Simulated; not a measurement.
# CH₆GaNSi: reading failed and doubtful runs

3 inputs were typed for CH₆GaNSi. Each is run as it stands; the log then has to tell whether the result can be used.

The runs use an electronic-structure code, Gaussian basis; the settings change from run to run.

**1. The molecule**

An earlier PBE0-D4 in a triple-zeta def2 set relaxation fixed the geometry.

10 atoms, charge 0, spin multiplicity 1.

Atoms are counted from 1 here; the program's logs count them from 0.

Bond lengths: C1–N2 1.483 Å, C1–Ga4 2.074 Å, C1–H5 1.092 Å, C1–H6 1.091 Å, N2–Si3 1.729 Å, N2–H7 1.008 Å, Si3–H8 1.483 Å, Si3–H9 1.492 Å, Si3–H10 1.489 Å. Angles: N2–C1–Ga4 82.6°, N2–C1–H5 112.4°, N2–C1–H6 110.4°, Ga4–C1–H5 125.4°, Ga4–C1–H6 114.4°, H5–C1–H6 108.4°, C1–N2–Si3 120.5°, C1–N2–H7 115.5°, Si3–N2–H7 117.7°, N2–Si3–H8 108.3°, N2–Si3–H9 113.4°, N2–Si3–H10 106.9°, H8–Si3–H9 109.7°, H8–Si3–H10 111.3°, H9–Si3–H10 107.3°.

**2. Input 1**

in.yaml reads:

```yaml
crystal:
  periodic: [true, true, true]
  atoms:
    - {symbol: C, position_ang: [-0.683972, 1.264242, 0.035871]}
    - {symbol: N, position_ang: [0.511656, 0.391146, 0.122649]}
    - {symbol: Si, position_ang: [0.347743, -1.329466, 0.068611]}
    - {symbol: Ga, position_ang: [-0.155877, 1.336818, -1.968271]}
    - {symbol: H, position_ang: [-1.579642, 0.785426, 0.438095]}
    - {symbol: H, position_ang: [-0.515245, 2.194545, 0.581152]}
    - {symbol: H, position_ang: [1.290903, 0.771670, 0.636755]}
    - {symbol: H, position_ang: [1.703255, -1.923863, -0.030367]}
    - {symbol: H, position_ang: [-0.364375, -1.893432, 1.252079]}
    - {symbol: H, position_ang: [-0.471346, -1.648185, -1.133676]}
basis:
  gaussian: {orbitals: 6-31G}
hamiltonian: {xc: {name: r2SCAN0}, pseudopotentials: {relativity: scalar}}
```

Run with:

```sh
dft run in.yaml --threads 4 --pin off --events-out ev --progress --plain --max-ram 10444MiB
```

Log:

```text
Error: YAML parse error: error: line 2 column 3: crystal: missing field `lattice` (a structure is typed as `lattice` and `atoms`, a molecule's as `atoms` in Å alone, or read from a run's directory, `checkpoint`)
 --> <input>:2:3
  |
1 | crystal:
2 |   periodic: [true, true, true]
  |   ^ crystal: missing field `lattice` (a structure is typed as `lattice` and `atoms`, a molecule's as `atoms` in Å alone, or read from a run's directory, `checkpoint`)
3 |   atoms:
4 |     - {symbol: C, position_ang: [-0.683972, 1.264242, 0.035871]}
  |
```

Wall time 0.05 s (4 threads of Intel Xeon at 2.50GHz, shared host).

Diagnosis: Refused before any calculation. The molecule is marked periodic without a cell. To mend it, set periodic to false, or give a lattice.

**3. Input 2**

in.yaml reads:

```yaml
crystal:
  periodic: [false, false, false]
  atoms:
    - {symbol: C, position_ang: [-0.683972, 1.264242, 0.035871]}
    - {symbol: N, position_ang: [0.511656, 0.391146, 0.122649]}
    - {symbol: Si, position_ang: [0.347743, -1.329466, 0.068611]}
    - {symbol: Ga, position_ang: [-0.155877, 1.336818, -1.968271]}
    - {symbol: H, position_ang: [-1.579642, 0.785426, 0.438095]}
    - {symbol: H, position_ang: [-0.515245, 2.194545, 0.581152]}
    - {symbol: H, position_ang: [1.290903, 0.771670, 0.636755]}
    - {symbol: H, position_ang: [1.703255, -1.923863, -0.030367]}
    - {symbol: Xx, position_ang: [-0.364375, -1.893432, 1.252079]}
    - {symbol: H, position_ang: [-0.471346, -1.648185, -1.133676]}
basis:
  gaussian: {orbitals: x2c-TZVPPall}
magnetization: {spin_polarized: true, initial_magnetization: 2}
hamiltonian: {xc: {name: B2GP-PLYP}}
output: {forces: true}
```

Launched as before.

Log:

```text
Error: YAML parse error: error: line 12 column 16: `Xx` is not an element symbol (H … Og, case-exact)
  --> <input>:12:16
   |
10 |     - {symbol: H, position_ang: [1.290903, 0.771670, 0.636755]}
11 |     - {symbol: H, position_ang: [1.703255, -1.923863, -0.030367]}
12 |     - {symbol: Xx, position_ang: [-0.364375, -1.893432, 1.252079]}
   |                ^ `Xx` is not an element symbol (H … Og, case-exact)
13 |     - {symbol: H, position_ang: [-0.471346, -1.648185, -1.133676]}
14 | basis:
   |
```

It took 0.05 s on 4 threads of Intel Xeon at 2.50GHz, shared host.

Diagnosis: The program refused the input. An element symbol is wrong. It also asks for charge 0 and multiplicity 3, another species or state than the molecule above. Fix: correct the symbol, and set charge and spin to those of the species named.

**4. Input 3**

in.yaml reads:

```yaml
crystal:
  periodic: [false, false, false]
  atoms:
    - {symbol: C, position_ang: [-0.683972, 1.264242, 0.035871]}
    - {symbol: N, position_ang: [0.511656, 0.391146, 0.122649]}
    - {symbol: Si, position_ang: [0.347743, -1.329466, 0.068611]}
    - {symbol: Ga, position_ang: [-0.155877, 1.336818, -1.968271]}
    - {symbol: H, position_ang: [-1.579642, 0.785426, 0.438095]}
    - {symbol: H, position_ang: [-0.515245, 2.194545, 0.581152]}
    - {symbol: H, position_ang: [1.290903, 0.771670, 0.636755]}
    - {symbol: H, position_ang: [1.703255, -1.923863, -0.030367]}
    - {symbol: H, position_ang: [-0.364375, -1.893432, 1.252079]}
    - {symbol: H, position_ang: [-0.471346, -1.648185, -1.133676]}
basis:
  gaussian: {orbitals: "6-31G*", fitting: {mean_field: def2-universal-jkfit}}
magnetization: {spin_polarized: true, initial_magnetization: 2}
hamiltonian: {xc: {name: CCSD(T)}, pseudopotentials: {relativity: none}}
accuracy: high
scf: {lower_state_search: light}
output: {forces: true}
```

Same command.

Log:

```text
Error: YAML parse error: error: line 17 column 19: hamiltonian.xc: no functional is named "CCSD(T)"; the names, which are not case-sensitive, are SVWN5, SPW92, PBE, PBE0, PBEsol, revPBE, revPBE0, RPBE, rPW86-PBE, HSE06, wPBEh, LC-wPBE, HISS, HF, BLYP, B3LYP, B3LYP5, BHLYP, CAM-B3LYP, r2SCAN, r2SCANh, r2SCAN0, r2SCAN50, B97, wB97, wB97X, wB97X-V, B97M-V, wB97M-V, B2PLYP, B2GP-PLYP, PBE0-DH, PBE-QIDH
  --> <input>:17:19
   |
15 |   gaussian: {orbitals: "6-31G*", fitting: {mean_field: def2-universal-jkfit}}
16 | magnetization: {spin_polarized: true, initial_magnetization: 2}
17 | hamiltonian: {xc: {name: CCSD(T)}, pseudopotentials: {relativity: none}}
   |                   ^ hamiltonian.xc: no functional is named "CCSD(T)"; the names, which are not case-sensitive, are SVWN5, SPW92, PBE, PBE0, PBEsol, revPBE, revPBE0, RPBE, rPW86-PBE, HSE06, wPBEh, LC-wPBE, HISS, HF, BLYP, B3LYP, B3LYP5, BHLYP, CAM-B3LYP, r2SCAN, r2SCANh, r2SCAN0, r2SCAN50, B97, wB97, wB97X, wB97X-V, B97M-V, wB97M-V, B2PLYP, B2GP-PLYP, PBE0-DH, PBE-QIDH
18 | accuracy: high
19 | scf: {lower_state_search: light}
   |
```

Wall time 0.05 s (4 threads of Intel Xeon at 2.50GHz, shared host).

Diagnosis: Refused before any calculation. The method's name isn't one that the program takes here. It also asks for charge 0 and multiplicity 3, another species or state than the molecule above. Cure: set xc to hf, put the coupled-cluster method under correlation, and drop any dispersion key, and set charge and spin to those of the species named.

**5. Summary**

```
input                   level    ended                                                    cause    time
    1           r2SCAN0/6-31G  refused           the molecule is marked periodic without a cell  0.05 s
    2  B2GP-PLYP/x2c-TZVPPall  refused                               an element symbol is wrong  0.05 s
    3          CCSD(T)/6-31G*  refused  the method's name isn't one that the program takes here  0.05 s
```

3 refused. A refusal costs next to no computing time.
